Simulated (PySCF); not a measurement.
# FeH₆S₆ (-3): ligand-field states

Wanted: ligand-field states for FeH₆S₆ (-3).

Computed with PySCF 2.14.0 and routines of our own; the level stands in each step. Atoms count from 0.

## 1. The system as given

13 atoms, charge -3, states of the metal's open shell are computed; geometry from: model geometry, bond lengths from ionic radii.

## 2. Ligand-field states: state-averaged CASSCF in water

Job settings and geometry (Å):

```
{"job": {"kind": "lf", "basis": {"metal": "x2c-TZVPall", "ligand": "x2c-SVPall"}, "nevpt": true, "solvent": "water"}, "charge": -3, "metal": "Fe", "open_shell": "d5"}
Fe     0.000000     0.000000     0.000000
S      0.000000     0.000000     2.385000
H      1.320000     0.000000     2.635000
S      0.000000     0.000000    -2.385000
H     -1.320000     0.000000    -2.635000
S      2.385000     0.000000     0.000000
H      2.635000     1.320000     0.000000
S     -2.385000     0.000000     0.000000
H     -2.635000    -1.320000     0.000000
S      0.000000     2.385000     0.000000
H      0.000000     2.635000     1.320000
S     -0.000000    -2.385000     0.000000
H     -0.000000    -2.635000    -1.320000
```

With the program's defaults for keys left out, this is: state-averaged CASSCF of the metal d shell, SC-NEVPT2 on the averaged canonical orbitals, state-interaction spin-orbit coupling.

On the command line:

```console
$ OMP_NUM_THREADS=1 python lf_run.py task.json out
```

This one command runs all jobs of the session in turn.

The program printed:

```text
basis functions 186, electrons 131, active (5e, 5o)
stage 1: DIIS on the effective Fock matrix, level shift 0.30
cycle   1  E = -3655.2204292507  dE = -3.655e+03  max|g| = 4.183e+00
cycle   2  E = -3661.3946780862  dE = -6.174e+00  max|g| = 2.162e+00
cycle   3  E = -3660.3459302843  dE =  1.049e+00  max|g| = 2.698e+00
cycle   4  E = -3662.2815840555  dE = -1.936e+00  max|g| = 1.540e+00
cycle   5  E = -3664.7943417829  dE = -2.513e+00  max|g| = 5.517e-01
cycle   6  E = -3665.5389696767  dE = -7.446e-01  max|g| = 1.824e-01
cycle   7  E = -3665.6192147189  dE = -8.025e-02  max|g| = 1.027e-01
cycle   8  E = -3665.6534111544  dE = -3.420e-02  max|g| = 8.561e-02
cycle   9  E = -3665.6623548684  dE = -8.944e-03  max|g| = 3.391e-02
cycle  10  E = -3665.6687839592  dE = -6.429e-03  max|g| = 2.977e-02
cycle  11  E = -3665.6702463743  dE = -1.462e-03  max|g| = 1.669e-02
...
cycle  46  E = -3665.8609886370  dE = -6.907e-03  max|g| = 6.037e-02
cycle  47  E = -3665.8704774338  dE = -9.489e-03  max|g| = 8.785e-03
cycle  48  E = -3665.8709155374  dE = -4.381e-04  max|g| = 6.363e-03
cycle  49  E = -3665.8710130766  dE = -9.754e-05  max|g| = 1.737e-03
cycle  50  E = -3665.8710218388  dE = -8.762e-06  max|g| = 5.239e-04
cycle  51  E = -3665.8710230338  dE = -1.195e-06  max|g| = 3.236e-04
cycle  52  E = -3665.8710231682  dE = -1.344e-07  max|g| = 1.753e-04
cycle  53  E = -3665.8710231993  dE = -3.105e-08  max|g| = 8.725e-05
cycle  54  E = -3665.8710232076  dE = -8.331e-09  max|g| = 3.134e-05
cycle  55  E = -3665.8710232092  dE = -1.584e-09  max|g| = 1.711e-05
cycle  56  E = -3665.8710232095  dE = -3.711e-10  max|g| = 3.806e-06
converged average energy = -3665.8710232095

 mult deg   label        CASSCF/cm-1   NEVPT2/cm-1
   6   1   6Ag                 0.0           0.0
   2   2   2Eg             27397.4        3550.0
   2   1   2Ag             27414.1        3773.0
   4   3   4T1g            20404.3        8252.4
   4   1   4Ag             26270.3       15499.6
   4   2   4Eg             26397.8       15684.4
   2   2   2Eg             34042.9       21801.4
   2   1   2Ag             34022.7       21804.8
   2   1   2Ag             35272.1       23025.7
   2   1   2Ag             37084.4       25129.5
   2   2   2Eg             37143.3       25238.0
   4   1   4Ag             28896.8       26090.7
   4   2   4Eg             29498.3       26446.8
   2   2   2Eg             39409.7       28396.5
   4   2   4Eg             35923.4       30315.8
   4   1   4Ag             36027.4       30476.5
   2   2   2Eg             44763.6       31920.5
   2   1   2Ag             44872.5       32036.9
   4   2   4Eg             37114.3       32461.9
   2   1   2Ag             48048.5       35661.3
   2   2   2Eg             48163.1       35993.5
   2   1   2Ag             41619.7       38130.7
   4   1   4Ag             46231.8       38172.5
   2   2   2Eg             45771.1       38626.8
   2   2   2T2g            45135.7       39715.1
   2   1   2T2g            45138.0       39727.4
   2   1   2Ag             51377.0       40040.6
   4   1   4Ag             44287.1       43876.4
   4   2   4Eg             44494.5       44415.6
   2   2   2Eg             52147.6       44995.9
   2   2   2Eg             51944.9       45820.2
   2   1   2Ag             51975.3       45957.2
   2   1   2Ag             55076.8       46257.3
   2   2   2Eg             54902.8       46339.0
   2   2   2Eg             54945.2       48069.8
   2   1   2Ag             54821.9       48553.7
   2   1   2Ag             54284.6       48992.9
   4   2   4Eg             54898.7       50442.3
   4   1   4Ag             55010.9       50780.4
   2   1   2Ag             61989.9       54830.7
   2   1   2Ag             61932.7       54938.8
   2   2   2Eg             60739.5       55644.9
   4   2   4Eg             58478.7       57673.7
   4   1   4Ag             58510.1       57693.0
   2   2   2Eg             63316.4       59333.4
   2   2   2Eg             61921.3       59571.1
   2   1   2Ag             63306.5       60156.9
   2   3   2T1g            62051.1       60523.8
   2   2   2Eg             78248.5       63508.5
   2   1   2Ag             65180.1       63787.8
   2   1   2Ag             76589.4       68562.2
   2   2   2Eg             75607.4       68763.7
   2   2   2Eg             76666.1       68795.2
   2   2   2Eg             81304.6       71155.0
   2   1   2Ag             81461.8       71438.3
   2   1   2Ag             73066.8       74691.8
   2   2   2Eg             73417.3       75296.0
   2   1   2Ag             84787.9       76723.3
   2   2   2Eg             84739.4       76851.6
   2   1   2Ag             87205.0       81272.1

spin-orbit levels / cm-1
      0.00  x2  6Ag 0.99
      0.41  x4  6Ag 1.00
   3090.41  x2  2Eg 0.77 2Ag 0.22
   3777.11  x2  2Eg 0.99
   3930.57  x2  2Ag 0.77 2Eg 0.22
   8278.55  x2  4T1g 0.99
   8280.08  x2  4T1g 0.99
   8332.73  x2  4T1g 0.99
   8334.84  x2  4T1g 0.98
   8338.79  x2  4T1g 0.99
   8389.30  x2  4T1g 1.00
  15515.24  x2  4Ag 0.93 4Eg 0.07
  15528.26  x2  4Ag 0.97
  15682.07  x2  4Eg 0.97
  15710.74  x2  4Eg 0.95 4Ag 0.04
  15732.95  x2  4Eg 0.97
  15751.98  x2  4Eg 1.00
  21680.38  x2  2Eg 0.99
  21689.41  x2  2Ag 0.66 2Eg 0.33
  22022.57  x2  2Eg 0.66 2Ag 0.33
  23060.40  x2  2Ag 0.99
  25097.14  x2  2Ag 0.79 2Eg 0.15 4Eg 0.05
  25207.12  x2  2Eg 0.79 2Ag 0.16 4Eg 0.04
  25248.82  x2  2Eg 0.96 4Eg 0.03
  26144.37  x2  4Ag 0.99
  26146.10  x2  4Ag 0.99
  26502.38  x2  4Eg 0.99
  26533.80  x2  4Eg 0.96
  26535.24  x2  4Eg 0.96 2Eg 0.04
```

It took 78 s on 1 thread of Arm Neoverse N1, shared host; peak memory 0.52 GiB.

Warnings kept with the result: strongly covalent, metal-shell active space is small for this complex.

From this job:

```csv
quantity,value
spin-orbit constant ζ,405 cm⁻¹
```

Powder susceptibility:

```csv
T (K),χT (cm³ K/mol),μ(eff)
2,4.360,5.90
5,4.373,5.91
10,4.375,5.92
20,4.375,5.92
30,4.375,5.92
50,4.375,5.92
75,4.375,5.92
100,4.376,5.92
150,4.376,5.92
200,4.376,5.92
250,4.376,5.92
300,4.376,5.92
```

## 3. Ligand-field states: state-averaged CASSCF (axial bond length × 0.9) in water

Job settings and geometry (Å):

```
{"job": {"kind": "lf", "basis": {"metal": "x2c-TZVPall", "ligand": "x2c-SVPall"}, "nevpt": true, "solvent": "water", "reuse": true}, "charge": -3, "metal": "Fe", "open_shell": "d5"}
Fe     0.000000     0.000000     0.000000
S      0.000000     0.000000     2.146500
H      1.320000     0.000000     2.396500
S      0.000000     0.000000    -2.146500
H     -1.320000     0.000000    -2.396500
S      2.385000     0.000000     0.000000
H      2.635000     1.320000     0.000000
S     -2.385000     0.000000     0.000000
H     -2.635000    -1.320000     0.000000
S      0.000000     2.385000     0.000000
H      0.000000     2.635000     1.320000
S     -0.000000    -2.385000     0.000000
H     -0.000000    -2.635000    -1.320000
```

With the program's defaults for keys left out, this is: state-averaged CASSCF of the metal d shell, SC-NEVPT2 on the averaged canonical orbitals, state-interaction spin-orbit coupling.

The program printed:

```text
basis functions 186, electrons 131, active (5e, 5o)
start from the orbitals of the previous structure
stage 1: DIIS on the effective Fock matrix, level shift 0.30
cycle   1  E = -3661.3986712148  dE = -3.661e+03  max|g| = 4.920e+00
cycle   2  E = -3664.3191684368  dE = -2.920e+00  max|g| = 8.431e-01
cycle   3  E = -3664.7820361487  dE = -4.629e-01  max|g| = 1.387e+00
cycle   4  E = -3665.7079762129  dE = -9.259e-01  max|g| = 8.974e-02
cycle   5  E = -3665.7357646681  dE = -2.779e-02  max|g| = 2.350e-01
cycle   6  E = -3665.7127198545  dE =  2.304e-02  max|g| = 1.524e-01
cycle   7  E = -3664.9626892585  dE =  7.500e-01  max|g| = 7.658e-01
cycle   8  E = -3663.0205987406  dE =  1.942e+00  max|g| = 1.606e+00
cycle   9  E = -3661.8288313507  dE =  1.192e+00  max|g| = 1.750e+00
cycle  10  E = -3661.2438786168  dE =  5.850e-01  max|g| = 1.833e+00
cycle  11  E = -3660.9445986356  dE =  2.993e-01  max|g| = 1.887e+00
cycle  12  E = -3660.8045696559  dE =  1.400e-01  max|g| = 1.928e+00
cycle  13  E = -3660.6901812858  dE =  1.144e-01  max|g| = 1.956e+00
cycle  14  E = -3660.5575043070  dE =  1.327e-01  max|g| = 1.987e+00
cycle  15  E = -3660.3741807257  dE =  1.833e-01  max|g| = 1.939e+00
stage 2: quasi-Newton rotations from the point of smallest gradient
cycle  17  E = -3665.7885157042  dE = -8.054e-02  max|g| = 7.300e-02
cycle  19  E = -3665.8010219192  dE = -1.251e-02  max|g| = 2.156e-02
cycle  20  E = -3665.8061088233  dE = -5.087e-03  max|g| = 1.241e-02
cycle  21  E = -3665.8065274194  dE = -4.186e-04  max|g| = 2.813e-03
cycle  22  E = -3665.8065665860  dE = -3.917e-05  max|g| = 6.193e-04
cycle  23  E = -3665.8065697624  dE = -3.176e-06  max|g| = 2.715e-04
cycle  24  E = -3665.8065702344  dE = -4.720e-07  max|g| = 5.802e-05
cycle  25  E = -3665.8065702631  dE = -2.875e-08  max|g| = 2.834e-05
cycle  26  E = -3665.8065702673  dE = -4.135e-09  max|g| = 5.798e-06
converged average energy = -3665.8065702673

 mult deg   label        CASSCF/cm-1   NEVPT2/cm-1
   2   1   2Ag                 0.0           0.0
   2   1   2Ag               559.7        3284.3
   2   1   2Ag              1029.9        4077.4
   4   1   4Ag             -6967.6        4994.2
   6   1   6Ag            -20824.4        6297.1
   4   1   4Ag             -5670.1        8895.8
   4   1   4Ag             -1004.7       11284.9
   4   1   4Ag              -589.2       14606.3
   2   1   2Ag              6985.8       18667.6
   4   1   4Ag              4266.5       20275.8
   2   1   2Ag             10142.6       22170.0
   2   1   2Ag              9330.9       22518.6
   2   1   2Ag              8303.1       22578.8
   4   1   4Ag              5599.4       24110.2
   2   1   2Ag             11606.5       26048.2
   2   1   2Ag             11696.0       26636.3
   2   1   2Ag             14139.3       26754.8
   4   1   4Ag              5415.0       27646.7
   2   1   2Ag             17501.0       28673.1
   2   1   2Ag             15000.2       29710.8
   4   1   4Ag              6645.9       30725.8
   2   1   2Ag             16091.6       32100.4
   4   1   4Ag              7954.4       32183.9
   2   1   2Ag             20463.7       32645.0
   4   1   4Ag             13719.0       34940.4
   4   1   4Ag             13093.4       35074.7
   4   1   4Ag             14344.7       35949.9
   4   1   4Ag             14015.5       36444.5
   2   1   2Ag             21849.6       37298.5
   4   1   4Ag             15099.2       37599.1
   2   1   2Ag             24262.6       38702.4
   2   1   2Ag             19371.1       39662.9
   2   1   2Ag             23268.7       39859.8
   2   1   2Ag             20265.5       40235.8
   2   1   2Ag             21694.1       40693.9
   2   1   2Ag             25459.1       41754.5
   2   1   2Ag             19213.6       42279.3
   2   1   2Ag             22546.0       42335.0
   2   1   2Ag             23562.1       44255.2
   2   1   2Ag             26654.7       44566.6
   2   1   2Ag             25955.1       46143.7
   2   1   2Ag             28929.8       46160.7
   2   1   2Ag             28077.0       46549.4
   2   1   2Ag             29127.7       47452.3
   4   1   4Ag             27564.4       47808.1
   2   1   2Ag             31289.3       49291.7
   2   1   2Ag             30203.7       49341.2
   4   1   4Ag             23899.6       49456.8
   4   1   4Ag             22322.0       49610.0
   4   1   4Ag             24985.8       50268.0
   2   1   2Ag             35496.0       51469.4
   2   1   2Ag             31058.7       51731.6
   2   1   2Ag             32220.1       52353.9
   2   1   2Ag             32962.4       52652.0
   2   1   2Ag             34096.5       54710.4
   4   1   4Ag             32653.6       55460.9
   4   1   4Ag             32744.5       55562.7
   2   1   2Ag             35591.9       57396.7
   2   1   2Ag             34840.1       57580.7
   4   1   4Ag             34117.3       59057.9

spin-orbit levels / cm-1
      0.00  x2  2Ag 0.98
   3259.82  x2  2Ag 0.91 2Ag 0.05
   4172.82  x2  2Ag 0.93 2Ag 0.05
   4962.57  x2  4Ag 0.91 6Ag 0.08
   5042.91  x2  4Ag 0.91 6Ag 0.06
   6310.19  x2  6Ag 0.98
   6422.18  x2  6Ag 0.92 4Ag 0.06
   6476.42  x2  6Ag 0.92 4Ag 0.08
   9036.68  x2  4Ag 0.97
   9041.26  x2  4Ag 0.98
  11367.99  x2  4Ag 1.00
  11376.23  x2  4Ag 0.99
  14699.93  x2  4Ag 1.00
  14706.20  x2  4Ag 0.99
  18732.92  x2  2Ag 0.99
  20338.91  x2  4Ag 0.99
  20350.86  x2  4Ag 1.00
  22202.57  x2  2Ag 0.93 2Ag 0.06
  22572.94  x2  2Ag 0.77 2Ag 0.18
  22698.94  x2  2Ag 0.75 2Ag 0.20 2Ag 0.04
  24180.13  x2  4Ag 0.99
  24203.07  x2  4Ag 0.99
  26084.76  x2  2Ag 0.97
  26646.16  x2  2Ag 0.76 2Ag 0.22
  26900.75  x2  2Ag 0.78 2Ag 0.21
  27685.28  x2  4Ag 0.97
  27762.13  x2  4Ag 0.98
  28712.27  x2  2Ag 0.98
  29836.67  x2  2Ag 0.98
  30813.82  x2  4Ag 1.00
```

Wall time 43 s (1 thread of Arm Neoverse N1, shared host); peak memory 0.59 GiB.

Warnings kept with the result: strongly covalent, metal-shell active space is small for this complex.

From this job:

```csv
quantity,value
spin-orbit constant ζ,396 cm⁻¹
```

Powder susceptibility:

```csv
T (K),χT (cm³ K/mol),μ(eff)
2,0.467,1.93
20,0.472,1.94
100,0.496,1.99
300,0.555,2.11
```

(Continued in part 2 of 3.)
